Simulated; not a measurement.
# MgBr2 (MgBr₂): an energy map over bond length Mg1–Br2 and bond length Mg1–Br3

A grid of calculations on MgBr2 (Br2Mg), to see where the energy is lowest and how it rises around there.

Program: an electronic-structure code. Level of theory: RKS PBE0-D4/def2-TZVP. These are calculated values, not measurements.

### Step 1. The starting structure

3 atoms, charge 0, spin multiplicity 1.

Atoms are counted from 1 here; the program's logs count them from 0.

Bond lengths: Mg1–Br2 2.356 Å, Mg1–Br3 2.355 Å. Angles: Br2–Mg1–Br3 178.4°.

Coordinates:

```xyz
3
charge 0, multiplicity 1
Mg   -0.0188   -0.0109   -0.0006
Br   -0.0073   -0.0151    2.3558
Br    0.0262    0.0260   -2.3552
```

### Step 2. Relaxing the molecule

The input, input.yaml:

```yaml
crystal:
  periodic: [false, false, false]
  atoms:
    - { symbol: Mg, position_ang: [-0.01884, -0.01087, -0.0006] }
    - { symbol: Br, position_ang: [-0.00735, -0.01509, 2.35584] }
    - { symbol: Br, position_ang: [0.02619, 0.02596, -2.35524] }
basis:
  gaussian: { orbitals: def2-TZVP }
hamiltonian:
  xc: pbe0
  dispersion: d4
output:
  forces: true
relax:
  f_tol: 0.003
  max_steps: 120
```

The run is started by

```bash
$ dft run input.yaml --threads 1 --pin off --max-ram 2560MiB --backend cpu --events-out ev --progress --plain --runs-dir out
```

The program printed, cut to the lines that bear on the results:

```text
Warning: RAYON_NUM_THREADS=1 ignored (pool sized by the plan → 1); use --threads N
[...]
Functional definition: PBE0
[...]
985 factors; integrals over basis functions are off by at most 1.9e-4 eV
[...]
mean field -145522.25933181 eV, -5347.8443919139 hartree, gradient 5.1e-5 eV, S^2 0.000000; 0 other end points of the search recorded, 0 dependent functions left out
[...]
reference -145522.25935696 eV, -5347.8443928381 hartree; 41, 41 occupied and 87, 87 virtual orbitals, 985 factors
relax step   1: F+E_penalty+E_count = -145522.30911450 eV  Δ(F+E_penalty+E_count) = +0.000e0 eV  max|allowed force component| = 3.896e-1 eV/Å  Δτ_max = 0.0000 Å  (26 SCF iters, accepted)
[...]
relax step   3: F+E_penalty+E_count = -145522.32358679 eV  Δ(F+E_penalty+E_count) = -9.782e-5 eV  max|allowed force component| = 8.502e-3 eV/Å  Δτ_max = 0.0048 Å  (23 SCF iters, accepted)
[...]
relax step   4: F+E_penalty+E_count = -145522.32365872 eV  Δ(F+E_penalty+E_count) = -7.193e-5 eV  max|allowed force component| = 7.739e-4 eV/Å  Δτ_max = 0.0089 Å  (23 SCF iters, accepted)
985 factors; integrals over basis functions are off by at most 1.9e-4 eV
mean field -145522.27294824 eV, -5347.8448923086 hartree, gradient 1.5e-5 eV, S^2 0.000000; 1 other end points of the search recorded, 0 dependent functions left out
[...]
reference -145522.27297335 eV, -5347.8448932313 hartree; 41, 41 occupied and 87, 87 virtual orbitals, 985 factors
Total energy: -145522.32368382 eV, -5347.8467568067 hartree
Atom 0 at    -0.000773    -0.000446    -0.000009 Å, force     0.000774     0.000447     0.000009 eV/Å
Atom 1 at    -0.016130    -0.019990     2.319662 Å, force    -0.000387    -0.000224     0.000024 eV/Å
Atom 2 at     0.016903     0.020437    -2.319653 Å, force    -0.000387    -0.000223    -0.000034 eV/Å
Dipole moment:    -0.001015    -0.000586    -0.000012 e Å
```

It took 35 s on 1 thread of Intel Xeon Platinum 8259CL at 2.50GHz (Skylake/Cascade Lake), shared host; peak memory 0.3 GiB.

Energy and force along the way:

```csv
step,energy from step 1 (eV),largest force component (eV/Å)
1,0.0000,0.3896
2,-0.0144,0.0128
3,-0.0145,0.0085
4,-0.0145,0.0008
```

Bond lengths before and after, largest changes first:

```csv
bond,before (Å),after (Å),change (Å)
Mg1–Br2,2.356,2.320,-0.037
Mg1–Br3,2.355,2.320,-0.036
```

### Step 3. Plan of the scan

First coordinate, bond length Mg1–Br2: 7 values from 1.949 to 3.016 Å. Second coordinate, bond length Mg1–Br3: 7 values from 1.995 to 3.248 Å.

Nothing else is relaxed (all other coordinates rigid). Energies count from the relaxed molecule at the same level. Points are written as (first, second).

Below, 3 of the grid's runs; all are launched alike.

### Step 4. The run at (2.126 Å, 2.830 Å)

The input, input.yaml:

```yaml
crystal:
  periodic: [false, false, false]
  atoms:
    - { symbol: Mg, position_ang: [-0.000773, -0.000446, -9.0e-06] }
    - { symbol: Br, position_ang: [-0.014847, -0.018357, 2.125869] }
    - { symbol: Br, position_ang: [0.020791, 0.025029, -2.829813] }
basis:
  gaussian: { orbitals: def2-TZVP }
hamiltonian:
  xc: pbe0
  dispersion: d4
output:
  forces: true
```

The run is started by

```bash
$ dft run input.yaml --threads 1 --pin off --max-ram 2560MiB --backend cpu --events-out ev --progress --plain --runs-dir out
```

The program printed, cut to the lines that bear on the results:

```text
Warning: RAYON_NUM_THREADS=1 ignored (pool sized by the plan → 1); use --threads N
[...]
Functional definition: PBE0
[...]
926 factors; integrals over basis functions are off by at most 1.2e-3 eV
[...]
mean field -145521.23101312 eV, -5347.8066018991 hartree, gradient 3.0e-5 eV, S^2 0.000000; 0 other end points of the search recorded, 0 dependent functions left out
[...]
reference -145521.23103895 eV, -5347.8066028482 hartree; 41, 41 occupied and 87, 87 virtual orbitals, 926 factors
Total energy: -145521.27974117 eV, -5347.8083926220 hartree
Atom 0 at    -0.000773    -0.000446    -0.000009 Å, force     0.037754     0.046016    -5.261600 eV/Å
Atom 1 at    -0.014847    -0.018357     2.125869 Å, force    -0.020289    -0.025556     3.007168 eV/Å
Atom 2 at     0.020791     0.025029    -2.829813 Å, force    -0.017465    -0.020460     2.254432 eV/Å
Dipole moment:    -0.005503    -0.006002     0.613754 e Å
```

Run time: 6.5 s. Hardware: 1 thread of Intel Xeon Platinum 8259CL at 2.50GHz (Skylake/Cascade Lake), shared host; peak memory 0.27 GiB.

That is 101 kJ/mol from the zero.

### Step 5. Grid point (3.016 Å, 2.204 Å)

The input, input.yaml:

```yaml
crystal:
  periodic: [false, false, false]
  atoms:
    - { symbol: Mg, position_ang: [-0.000773, -0.000446, -9.0e-06] }
    - { symbol: Br, position_ang: [-0.020738, -0.025855, 3.015817] }
    - { symbol: Br, position_ang: [0.016021, 0.019394, -2.203856] }
basis:
  gaussian: { orbitals: def2-TZVP }
hamiltonian:
  xc: pbe0
  dispersion: d4
output:
  forces: true
```

The run is started by

```bash
$ dft run input.yaml --threads 1 --pin off --max-ram 2560MiB --backend cpu --events-out ev --progress --plain --runs-dir out
```

The program printed, cut to the lines that bear on the results:

```text
Warning: RAYON_NUM_THREADS=1 ignored (pool sized by the plan → 1); use --threads N
[...]
Functional definition: PBE0
[...]
928 factors; integrals over basis functions are off by at most 8.8e-4 eV
[...]
mean field -145520.97242586 eV, -5347.7970989924 hartree, gradient 1.3e-5 eV, S^2 0.000000; 0 other end points of the search recorded, 0 dependent functions left out
[...]
reference -145520.97245224 eV, -5347.7970999619 hartree; 41, 41 occupied and 87, 87 virtual orbitals, 928 factors
Total energy: -145521.02464513 eV, -5347.7990180155 hartree
Atom 0 at    -0.000773    -0.000446    -0.000009 Å, force    -0.025469    -0.031827     3.719816 eV/Å
Atom 1 at    -0.020738    -0.025855     3.015817 Å, force     0.014870     0.019099    -2.284005 eV/Å
Atom 2 at     0.016021     0.019394    -2.203856 Å, force     0.010599     0.012728    -1.435811 eV/Å
Dipole moment:     0.003872     0.005524    -0.714412 e Å
```

It took 5.7 s on 1 thread of Intel Xeon Platinum 8259CL at 2.50GHz (Skylake/Cascade Lake), shared host; peak memory 0.27 GiB.

Energy on the map's scale: 125 kJ/mol.

### Step 6. The run at (2.304 Å, 2.413 Å)

The input, input.yaml:

```yaml
crystal:
  periodic: [false, false, false]
  atoms:
    - { symbol: Mg, position_ang: [-0.000773, -0.000446, -9.0e-06] }
    - { symbol: Br, position_ang: [-0.016025, -0.019857, 2.303858] }
    - { symbol: Br, position_ang: [0.017613, 0.021275, -2.412842] }
basis:
  gaussian: { orbitals: def2-TZVP }
hamiltonian:
  xc: pbe0
  dispersion: d4
output:
  forces: true
```

The run is started by

```bash
$ dft run input.yaml --threads 1 --pin off --max-ram 2560MiB --backend cpu --events-out ev --progress --plain --runs-dir out
```

The program printed, cut to the lines that bear on the results:

```text
Warning: RAYON_NUM_THREADS=1 ignored (pool sized by the plan → 1); use --threads N
[...]
Functional definition: PBE0
[...]
928 factors; integrals over basis functions are off by at most 1.3e-3 eV
[...]
mean field -145522.23007926 eV, -5347.8433169023 hartree, gradient 3.7e-5 eV, S^2 0.000000; 0 other end points of the search recorded, 0 dependent functions left out
[...]
reference -145522.23010441 eV, -5347.8433178269 hartree; 41, 41 occupied and 87, 87 virtual orbitals, 928 factors
Total energy: -145522.27982257 eV, -5347.8451449356 hartree
Atom 0 at    -0.000773    -0.000446    -0.000009 Å, force     0.008343     0.009495    -1.016501 eV/Å
Atom 1 at    -0.016025    -0.019857     2.303858 Å, force    -0.001397    -0.001511     0.153085 eV/Å
Atom 2 at     0.017613     0.021275    -2.412842 Å, force    -0.006946    -0.007984     0.863415 eV/Å
Dipole moment:    -0.001706    -0.001416     0.093788 e Å
```

Wall time 7.5 s (1 thread of Intel Xeon Platinum 8259CL at 2.50GHz (Skylake/Cascade Lake), shared host); peak memory 0.27 GiB.

That is 4.2 kJ/mol from the zero.

### Step 7. The map

49 points were computed. Energies in kJ/mol, from the relaxed molecule at the same level:

| bond length Mg1–Br3 (Å) ↓, bond length Mg1–Br2 (Å) → | 1.949 | 2.126 | 2.304 | 2.482 | 2.660 | 2.838 | 3.016 |
| --- | --- | --- | --- | --- | --- | --- | --- |
| 3.248 | 284 | 191 | 169 | 184 | 216 | 255 | 297 |
| 3.039 | 240 | 147 | 124 | 138 | 170 | 209 | 250 |
| 2.830 | 195 | 101 | 77 | 91 | 122 | 161 | 202 |
| 2.621 | 153 | 58 | 34 | 47 | 77 | 116 | 157 |
| 2.413 | 126 | 30 | 4 | 16 | 46 | 84 | 124 |
| 2.204 | 133 | 35 | 9 | 19 | 49 | 86 | 125 |
| 1.995 | 215 | 116 | 88 | 98 | 126 | 162 | 201 |

On the same grid, dipole moment (D):

| bond length Mg1–Br3 (Å) ↓, bond length Mg1–Br2 (Å) → | 1.949 | 2.126 | 2.304 | 2.482 | 2.660 | 2.838 | 3.016 |
| --- | --- | --- | --- | --- | --- | --- | --- |
| 3.248 | 5.41 | 4.71 | 3.95 | 3.16 | 2.36 | 1.59 | 0.86 |
| 3.039 | 4.51 | 3.85 | 3.11 | 2.34 | 1.57 | 0.81 | 0.09 |
| 2.830 | 3.60 | 2.95 | 2.23 | 1.48 | 0.72 | 0.03 | 0.75 |
| 2.621 | 2.68 | 2.04 | 1.33 | 0.59 | 0.17 | 0.92 | 1.64 |
| 2.413 | 1.78 | 1.15 | 0.45 | 0.29 | 1.05 | 1.80 | 2.55 |
| 2.204 | 0.92 | 0.30 | 0.40 | 1.14 | 1.91 | 2.67 | 3.43 |
| 1.995 | 0.15 | 0.47 | 1.17 | 1.92 | 2.69 | 3.47 | 4.25 |

On the same grid, largest force on an atom (eV/Å):

```csv
"bond length Mg1–Br3 (Å) ↓, bond length Mg1–Br2 (Å) →",1.949,2.126,2.304,2.482,2.660,2.838,3.016
3.248,10.6,5.1,2.2,2.2,2.2,2.4,2.4
3.039,10.7,5.2,2.3,2.3,2.3,2.4,2.4
2.830,10.8,5.3,2.3,2.3,2.3,2.4,2.4
2.621,10.5,4.9,2.0,2.0,2.1,2.3,2.3
2.413,9.4,3.9,1.0,1.4,2.1,2.3,2.3
2.204,8.8,3.2,1.6,2.9,3.5,3.7,3.7
1.995,8.9,7.0,6.9,8.1,8.8,9.0,9.0
```

### Step 8. What came out

| quantity | value |
| --- | --- |
| lowest point | (2.304 Å, 2.413 Å), 4.2 kJ/mol |
| highest computed point | (3.016 Å, 3.248 Å), 293 kJ/mol above the lowest |
| dipole moment (D) | 0.03 at (2.838 Å, 2.830 Å) to 5.41 at (1.949 Å, 3.248 Å); 0.45 at the lowest point |
| largest force on an atom (eV/Å) | 1.0 at (2.304 Å, 2.413 Å) to 10.8 at (1.949 Å, 2.830 Å); 1.0 at the lowest point |
| time for the whole task | 5.7 min on 1 thread, shared host |

In words: The lowest computed point is at (2.304 Å, 2.413 Å), 4.2 kJ/mol from the relaxed molecule at the same level. The highest computed point, (3.016 Å, 3.248 Å), lies 293 kJ/mol above the lowest. Round the minimum the two coordinates are nearly uncoupled.
